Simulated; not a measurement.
**BBrFH3Si: rigid scan of one bond length from a Python script**

How does the energy of BBrFH3Si change as one bond is stretched? The task is a rigid scan of one bond length, for BBrFH3Si.

Program: the Python package of the program. Level of theory: r2SCAN+D4/def2-SVP. These are calculated values, not measurements.

## 1. The system

Bond lengths: B1–Si2 1.910 Å, Si2–F3 1.698 Å, Si2–Br4 2.188 Å, B1–H5 1.135 Å, B1–H6 1.256 Å, Si2–H7 1.496 Å. Angles: B1–Si2–F3 110.5°, B1–Si2–Br4 110.8°, B1–Si2–H7 107.3°, F3–Si2–Br4 109.0°, F3–Si2–H7 110.1°, Br4–Si2–H7 109.2°, Si2–B1–H5 124.0°, Si2–B1–H6 118.4°, H5–B1–H6 117.6°.

The script holds or builds the structure itself.

## 2. The code

The input, bbrfh3si_scan.py:

```python
"""Stretching a bond of BBrFH3Si, the rest held rigid."""

import dft as az
import matplotlib.pyplot as plt
import numpy as np

GEOMETRY = """
B    -0.08390    0.82090    0.82410
Si    0.21280   -0.50320   -0.52020
F     0.28080    0.21490   -2.05770
Br   -1.38490   -1.99870   -0.50380
H     0.63520    1.03180    1.67710
H    -1.11260    1.53670    0.74090
H     1.51390   -1.17050   -0.20610
"""

mol = az.Crystal.molecule()
for line in GEOMETRY.strip().splitlines():
    symbol, *xyz = line.split()
    mol = mol.atom(symbol, [float(v) for v in xyz])

symbols = [site.symbol for site in mol.cartesian_sites]
start = np.array([site.position_ang for site in mol.cartesian_sites])
axis = (start[3] - start[1]) / np.linalg.norm(start[3] - start[1])
moving = [3]
lengths, energies = [1.86, 2.01, 2.19, 2.41, 2.74, 3.28, 3.94, 4.81], []
for length in lengths:
    xyz = start.copy()
    xyz[moving] += (length - np.linalg.norm(start[3] - start[1])) * axis
    point = az.Crystal.molecule()
    for symbol, place in zip(symbols, xyz):
        point = point.atom(symbol, place.tolist())
    calculation = (
        point.calculation()
        .basis(gaussian="def2-SVP")
        .functional("r2scan", dispersion="d4")
    )
    summary = calculation.run().report
    energies.append(summary["free_energy_ev"])
    print(f"r = {length:6.3f} A  E = {energies[-1]:.5f} eV  <S^2> = {abs(summary['mean_field']['state']['spin_squared']):.3f}")

print("energy above the lowest point (eV):", [round(e - min(energies), 3) for e in energies])
plt.figure(figsize=(4.5, 3))
plt.plot(lengths, np.array(energies) - min(energies), "o-")
plt.xlabel("bond length (A)")
plt.ylabel("E - E(min) (eV)")
plt.tight_layout()
plt.savefig("scan.png", dpi=100)
```

## 3. What the engine is handed

The engine receives this input (first run):

```yaml
crystal:
  periodic: [false, false, false]
  atoms:
    - { symbol: B, position_ang: [-0.0839, 0.8209, 0.8241] }
    - { symbol: Si, position_ang: [0.2128, -0.5032, -0.5202] }
    - { symbol: F, position_ang: [0.2808, 0.2149, -2.0577] }
    - { symbol: Br, position_ang: [-1.1450945970010027, -1.7742342178224944, -0.5062615438500242] }
    - { symbol: H, position_ang: [0.6352, 1.0318, 1.6771] }
    - { symbol: H, position_ang: [-1.1126, 1.5367, 0.7409] }
    - { symbol: H, position_ang: [1.5139, -1.1705, -0.2061] }
basis:
  gaussian:
    orbitals: def2-SVP
hamiltonian:
  xc: r2scan
  dispersion: d4
```

## 4. Launch

On the command line:

```bash
> python bbrfh3si_scan.py
```

The program printed:

```text
r =  1.860 A  E = -81349.29855 eV  <S^2> = 0.000
r =  2.010 A  E = -81350.56567 eV  <S^2> = 0.000
r =  2.190 A  E = -81351.01362 eV  <S^2> = 0.000
r =  2.410 A  E = -81350.79695 eV  <S^2> = 0.000
r =  2.740 A  E = -81349.93912 eV  <S^2> = 0.000
r =  3.280 A  E = -81348.52027 eV  <S^2> = 0.000
r =  3.940 A  E = -81347.35650 eV  <S^2> = 0.000
r =  4.810 A  E = -81346.61822 eV  <S^2> = 0.000
energy above the lowest point (eV): [1.715, 0.448, 0.0, 0.217, 1.075, 2.493, 3.657, 4.395]
```

It took 48 s on 1 thread of Arm Neoverse V1, shared host; peak memory 0.25 GiB.

## 5. What changed from run to run

The engine's inputs for some of the other runs:

Run 2, against run 1:

```diff
@@ -7 +7 @@
-    - { symbol: Br, position_ang: [-1.1450945970010027, -1.7742342178224944, -0.5062615438500242] }
+    - { symbol: Br, position_ang: [-1.2546022257914058, -1.8767369773243083, -0.5051374748056713] }
```

Run 4, against run 1:

```diff
@@ -7 +7 @@
-    - { symbol: Br, position_ang: [-1.1450945970010027, -1.7742342178224944, -0.5062615438500242] }
+    - { symbol: Br, position_ang: [-1.546622569232482, -2.150077669329146, -0.5021399573540636] }
```

Run 6, against run 1:

```diff
@@ -7 +7 @@
-    - { symbol: Br, position_ang: [-1.1450945970010027, -1.7742342178224944, -0.5062615438500242] }
+    - { symbol: Br, position_ang: [-2.181766816216822, -2.7445936744396673, -0.49562035689681677] }
```

## 6. What each run gave

The 8 runs, in the order started:

```csv
run,distance (Å),energy from run 3 (eV),SCF cycles,CPU time (s)
1,1.86,1.7151,16,5.1
2,2.01,0.4480,16,5
3,2.19,0.0000,16,4.9
4,2.41,0.2167,16,5.1
5,2.74,1.0745,15,4.6
6,3.28,2.4933,28,6.6
7,3.94,3.6571,22,6.5
8,4.81,4.3954,33,8.4
```

## 7. Outcome

| quantity | value |
| --- | --- |
| runs compared | 8 |
| range of energy | 4.395 eV |
| lowest point, distance (Å) | 2.19 |

In words: The curve has its lowest point inside the range, at 2.19. The ends stand 1.72 and 4.4 eV above it. These settings explore the input space; basis and method may be short of convergence. The rest of the molecule is held rigid at a force-field or estimated start geometry, and the basis set is modest; single-reference methods fail as a bond breaks.
